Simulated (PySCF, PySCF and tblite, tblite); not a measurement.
# C₅H₈NOS−: a path driven as rotation about a bond, and NMR exchange, part 2 of 2

PySCF and tblite. Atoms count from 0. Earlier steps stand in the parts before.

## Step 9: Shieldings, end: PBE0/pcSseg-1

The job: settings as JSON, then the geometry in Å.

```
{"job": {"kind": "nmr", "xc": "PBE0", "basis": "pcSseg-1", "pop": false}, "charge": -1, "multiplicity": 1}
C     -0.460178     1.701219    -0.050826
N     -0.233854     0.488875    -0.796694
C     -1.339698     0.118734    -1.645209
C      0.391974    -0.563309    -0.122113
C      0.975259    -0.551295     1.076046
C      1.651890    -1.760525     1.600590
O      1.748949    -2.788097     0.925969
S      2.229913    -1.559935     3.189857
H     -0.802084     2.481381    -0.735056
H     -1.209630     1.580032     0.746026
H      0.477183     2.017879     0.401910
H     -1.081099    -0.779897    -2.202942
H     -1.539539     0.926902    -2.354795
H     -2.264762    -0.078764    -1.079775
H      0.439663    -1.479051    -0.698367
H      0.976564     0.303761     1.735111
```

The program printed:

```text
coarse grid: 14168 points
cycle   1  E = -722.7343908170  dE =  1.126e+00  |g| = 8.565e-01  |ddm| = 3.711e+00
cycle   2  E = -720.6350116911  dE =  2.099e+00  |g| = 2.436e+00  |ddm| = 1.197e+01
cycle   3  E = -722.8149165181  dE = -2.180e+00  |g| = 5.955e-01  |ddm| = 1.191e+01
cycle   4  E = -722.9044653550  dE = -8.955e-02  |g| = 1.714e-01  |ddm| = 7.868e-01
cycle   5  E = -722.9111918634  dE = -6.727e-03  |g| = 9.955e-02  |ddm| = 4.074e-01
cycle   6  E = -722.9139850883  dE = -2.793e-03  |g| = 1.940e-02  |ddm| = 1.653e-01
cycle   7  E = -722.9140806678  dE = -9.558e-05  |g| = 4.732e-03  |ddm| = 3.081e-02
cycle   8  E = -722.9140854164  dE = -4.749e-06  |g| = 2.265e-03  |ddm| = 7.959e-03
final grid: 132968 points
cycle   9  E = -722.9734567251  dE = -2.953e-05  |g| = 1.157e-02  |ddm| = 3.946e-02
cycle  10  E = -722.9734185534  dE =  3.817e-05  |g| = 1.753e-02  |ddm| = 3.060e-02
cycle  11  E = -722.9734863626  dE = -6.781e-05  |g| = 2.374e-03  |ddm| = 2.079e-02
cycle  12  E = -722.9734874424  dE = -1.080e-06  |g| = 4.329e-04  |ddm| = 2.587e-03
cycle  13  E = -722.9734874855  dE = -4.310e-08  |g| = 2.285e-04  |ddm| = 9.463e-04
cycle  14  E = -722.9734874977  dE = -1.222e-08  |g| = 3.483e-05  |ddm| = 2.726e-04
cycle  15  E = -722.9734874979  dE = -1.651e-10  |g| = 2.303e-05  |ddm| = 7.391e-05
converged SCF energy = -722.9734874979

GIAO shielding tensors (ppm)
atom      isotropic    diamagn.    paramagn.     s11        s22        s33       span
  0 C      147.231     247.592    -100.361    121.793    136.324    183.576     61.782
  1 N      203.449     326.956    -123.507    159.951    200.217    250.180     90.228
  2 C      140.403     246.399    -105.996    114.566    121.664    184.980     70.414
  3 C       50.323     257.944    -207.621    -32.303     61.179    122.093    154.397
  4 C       61.391     259.258    -197.868     -8.984     78.100    115.056    124.039
  5 C      -20.755     240.368    -261.123   -131.188    -25.169     94.091    225.278
  6 O     -152.184     405.211    -557.394   -518.699   -282.966    345.114    863.813
  7 S      232.349    1056.363    -824.014    -44.300    355.224    386.123    430.423
  8 H       29.770      30.834      -1.064     25.355     28.156     35.798     10.443
  9 H       29.807      31.390      -1.583     26.728     27.333     35.361      8.633
 10 H       28.780      31.568      -2.788     24.511     27.287     34.542     10.031
 11 H       28.982      30.766      -1.784     24.940     27.224     34.784      9.845
 12 H       29.412      30.249      -0.836     25.363     27.083     35.790     10.427
 13 H       29.536      30.472      -0.936     26.345     26.764     35.499      9.154
 14 H       25.672      33.849      -8.177     22.791     25.115     29.111      6.320
 15 H       25.746      34.359      -8.612     20.400     21.671     35.169     14.769
```

Run time: 26 s. Hardware: 1 thread of Arm Neoverse V1, shared host; peak memory 0.87 GiB.

Key values: HOMO -0.40 eV, LUMO 3.76 eV.

## Step 10: The path in numbers

The job: settings as JSON, then the geometry in Å.

```
{"job": {"smiles": "CN(C)/C=C\\C(=O)[S-]", "charge": -1, "mult": 1, "motion": "rotation", "what": "push-pull alkene", "atoms": [3, 4], "drives": [{"terms": [["t", [1, 3, 4, 5], 0.25], ["t", [1, 3, 4, 15], 0.25], ["t", [14, 3, 4, 5], 0.25], ["t", [14, 3, 4, 15], 0.25]], "by": 180, "n": 12}], "study": "path", "level": {"kind": "nmr", "xc": "PBE0", "basis": "pcSseg-1"}, "fields": [80, 500, 700], "first": 3, "seed": 340, "kind": "path"}, "charge": -1, "multiplicity": 1}
C     -1.100630     0.847101     0.423888
N     -0.600611    -0.042176    -0.593240
C     -0.943622     0.373002    -1.928587
C      0.627114    -0.664937    -0.433619
C      1.372869    -0.946554     0.646625
C      1.242316    -0.651325     2.087482
O      0.165763    -0.446442     2.663339
S      2.756858    -0.646754     2.867050
H     -2.185283     0.935788     0.319723
H     -0.859650     0.430024     1.405210
H     -0.657955     1.851291     0.346019
H     -0.629701    -0.378845    -2.652963
H     -0.483797     1.336708    -2.206292
H     -2.028926     0.487500    -1.998208
H      1.013660    -1.017566    -1.388843
H      2.303996    -1.457870     0.431004
```

The program printed:

```text
stationary points (kcal/mol above the start)
  n  kind          group   xTB      DFT    lowest mode
  0  minimum      C1       0.00     0.00      28.3
  1  saddle       C1      48.76    58.20   -1711.0
  2  minimum      C1      -2.52    -4.62      33.4

GFN2-xTB energies: T/K, barrier G, reaction G (kcal/mol), k forward, k back (1/s)
 150.00    45.48    -2.85   1.69e-54    1.2e-58
 200.00    45.42    -2.93   9.82e-38   6.14e-41
 250.00    45.34    -3.02    1.2e-27   2.73e-30
 298.15    45.26    -3.12   4.13e-21   2.13e-23
 350.00    45.17    -3.23   4.52e-16   4.38e-18
 400.00    45.09    -3.33   1.94e-12   2.93e-14
 500.00    44.91    -3.54   2.44e-07   6.88e-09

PBE0/pcSseg-1 + D3(BJ) energies: T/K, barrier G, reaction G (kcal/mol), k forward, k back (1/s)
 150.00    54.92    -4.95   2.99e-68   1.85e-75
 200.00    54.86    -5.03   4.76e-48   1.51e-53
 250.00    54.78    -5.13   6.74e-36   2.23e-40
 298.15    54.70    -5.22   4.97e-28    7.4e-32
 350.00    54.61    -5.33   5.77e-22   2.72e-25
 400.00    54.53    -5.43   1.35e-17   1.45e-20
 500.00    54.35    -5.65   1.82e-11   6.21e-14
```

Barriers by level (kcal/mol; entropies in cal/(mol K)). Zero-point and thermal terms come from xTB in every row. ΔG‡ leaves symmetry out; the rate counts one path; effective ΔG‡, where given, is the barrier that would give that rate by Eyring's equation alone:

| level | ΔE‡ | with zero-point | ΔH‡ | ΔS‡ | ΔG‡ (298 K) | ΔE of reaction | k at 298 K (1/s) | effective ΔG‡ |
| --- | --- | --- | --- | --- | --- | --- | --- | --- |
| GFN2-xTB | 48.76 | 45.58 | 45.90 | 2.1 | 45.26 | -2.52 | 4.1e-21 | 45.26 |
| PBE0/pcSseg-1 + D3(BJ) | 58.20 | 55.02 | 55.33 | 2.1 | 54.70 | -4.63 | 5e-28 | 54.70 |

Sites that the driver pairs across this motion, and where their lines would merge (no couplings; faster rotations or exchange between molecules can average them sooner):

| nucleus | sites: shielding (ppm) | proton frequency (MHz) | spread (Hz) | coalescence (K) | lines at 298 K |
| --- | --- | --- | --- | --- | --- |
| ¹⁷O | O6: -210.4; O6 (end): -152.2 | 700 | 5528 | not given | – |
| ¹³C | C3: 59.4; C3 (end): 50.3 | 700 | 1592 | not given | – |
| ¹H | H14: 27.63; H14 (end): 25.67 | 700 | 1372 | not given | – |
| ¹⁵N | N1: 188.1; N1 (end): 203.4 | 700 | 1093 | not given | – |
| ¹³C | C5: -26.8; C5 (end): -20.8 | 700 | 1060 | not given | – |
| ¹H | H8, H9, H10: 28.04; H8, H9, H10 (end): 29.45 | 700 | 991 | not given | – |
| ¹³C | C2: 137.7; C2 (end): 140.4 | 700 | 483 | not given | – |
| ¹³C | C0: 145.0; C0 (end): 147.2 | 700 | 398 | not given | – |

A dash: the driver gave no coalescence for this row (it judged the minor form too scarce).

Rows that set an atom against itself at the end compare its shielding in the two forms.

Lines of quadrupolar nuclei are broad, so their coalescence could hardly be seen.

## Step 11: Outcome

The summary covers parts 1 to 2.

| quantity | value |
| --- | --- |
| barrier (PBE0/pcSseg-1 + D3(BJ)) | ΔE‡ 58.2, ΔG‡(298 K) 54.7 kcal/mol |
| barrier (GFN2-xTB) | ΔE‡ 48.8 kcal/mol |
| rate at 298 K | 5e-28 s⁻¹ |
| end of the path | -4.6 kcal/mol from the start |
| stages that failed or stayed incomplete | 1 |

The barrier is 58.2 kcal/mol at the DFT level (xTB: 48.8); with thermal terms and the count of paths the DFT value gives a rate of 5e-28 s⁻¹ at 298 K. An error of 1.4 kcal/mol changes that rate tenfold. It was not proven that each saddle links the two ends. A twisted double bond can be a diradical, which a closed-shell calculation places too high.
